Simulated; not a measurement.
# AsH2 (doublet): trial inputs and their diagnosis at angle H2–As1–H3 = 180.0°

2 inputs are run for AsH2 (doublet) as typed; the log has to tell whether the result can be used and what must change.

Program: an electronic-structure code, Gaussian basis. Level of theory: the settings change from run to run. These are calculated values, not measurements.

11 further runs of the same task are left out: 7 that didn't finish, 4 set aside as unsound or not needed.

## (1) The system

The geometry derives from a PBE0/def2-TZVP stationary point (not a proven minimum). One angle is set to the value named; bond lengths are kept. No spin-orbit coupling is included. 

3 atoms, charge 0, spin multiplicity 2.

Atoms are counted from 1 here; the program's logs count them from 0.

Bond lengths: As1–H2 1.526 Å, As1–H3 1.526 Å. Angles: H2–As1–H3 180.0°.

## (2) Attempt 1

File in.yaml:

```yaml
crystal:
  periodic: [false, false, false]
  atoms:
    - {symbol: As, position_ang: [0.000000, 0.000000, 0.000000]}
    - {symbol: H, position_ang: [0.000000, 0.000000, 1.526319]}
    - {symbol: H, position_ang: [0.000000, 0.000000, -1.526319]}
basis:
  gaussian: {orbitals: 6-31G}
magnetization: {spin_polarized: false, initial_magnetization: 1}
hamiltonian: {xc: {name: r2SCAN}}
correlation: {method: CCSDT(Q), electrons: outside_noble_gas}
```

On the command line:

```bash
dft run in.yaml --threads 1 --pin off --events-out ev --progress --plain --max-ram 2393MiB
```

The program printed:

```text
Error: YAML parse error: error: line 11 column 23: unknown variant `CCSDT(Q)`, expected one of mp2, rpa, ccsd, ccsd_t, bccd, bccd_t, ccsdt, ccsdt_q, ccsdt_q_b, ccsdtq, fci, sc_nevpt2, fic_nevpt4_sd, fic_mrcisd_q, fic_mrcisd_q_relaxed
  --> <input>:11:23
   |
 9 | magnetization: {spin_polarized: false, initial_magnetization: 1}
10 | hamiltonian: {xc: {name: r2SCAN}}
11 | correlation: {method: CCSDT(Q), electrons: outside_noble_gas}
   |                       ^ unknown variant `CCSDT(Q)`, expected one of mp2, rpa, ccsd, ccsd_t, bccd, bccd_t, ccsdt, ccsdt_q, ccsdt_q_b, ccsdtq, fci, sc_nevpt2, fic_nevpt4_sd, fic_mrcisd_q, fic_mrcisd_q_relaxed
```

Run time: 0.03 s. Hardware: 1 thread of Intel Xeon at 2.50GHz, shared host.

Diagnosis: The run was refused. The method's name isn't one that the program knows. Cure: name one from the list in the message.

## (3) Attempt 2

File in.yaml:

```yaml
crystal:
  periodic: [false, false, false]
  atoms:
    - {symbol: As, position_ang: [0.000000, 0.000000, 0.000000]}
    - {symbol: H, position_ang: [0.000000, 0.000000, 1.526319]}
    - {symbol: H, position_ang: [0.000000, 0.000000, -1.526319]}
basis:
  gaussian: {orbitals: cc-pVDZ, fitting: {mean_field: def2-universal-jkfit}}
magnetization: {spin_polarized: false, initial_magnetization: 1}
correlation: {method: sc_nevpt2, electrons: outside_noble_gas, active_space: {window: {electrons: 3, orbitals: 3}, states: [{multiplicity: 2, weights: [1, 1]}], root: 2}}
```

Launched as before.

The program printed:

```text
Error: the active space averages no state 2, counted from zero
```

Wall time 0.03 s (1 thread of Intel Xeon at 2.50GHz, shared host).

**Diagnosis.** The run was refused. The root asked for lies beyond the states averaged. Fix: average more states or name a lower root.

## (4) Summary

```tsv
attempt	level	ended	cause	time
1	'CCSDT(Q)'/6-31G	refused	the method's name isn't one that the program knows	0.03 s
2	NEVPT2(3,3)/cc-pVDZ	refused	the root asked for lies beyond the states averaged	0.03 s
```

2 refused.
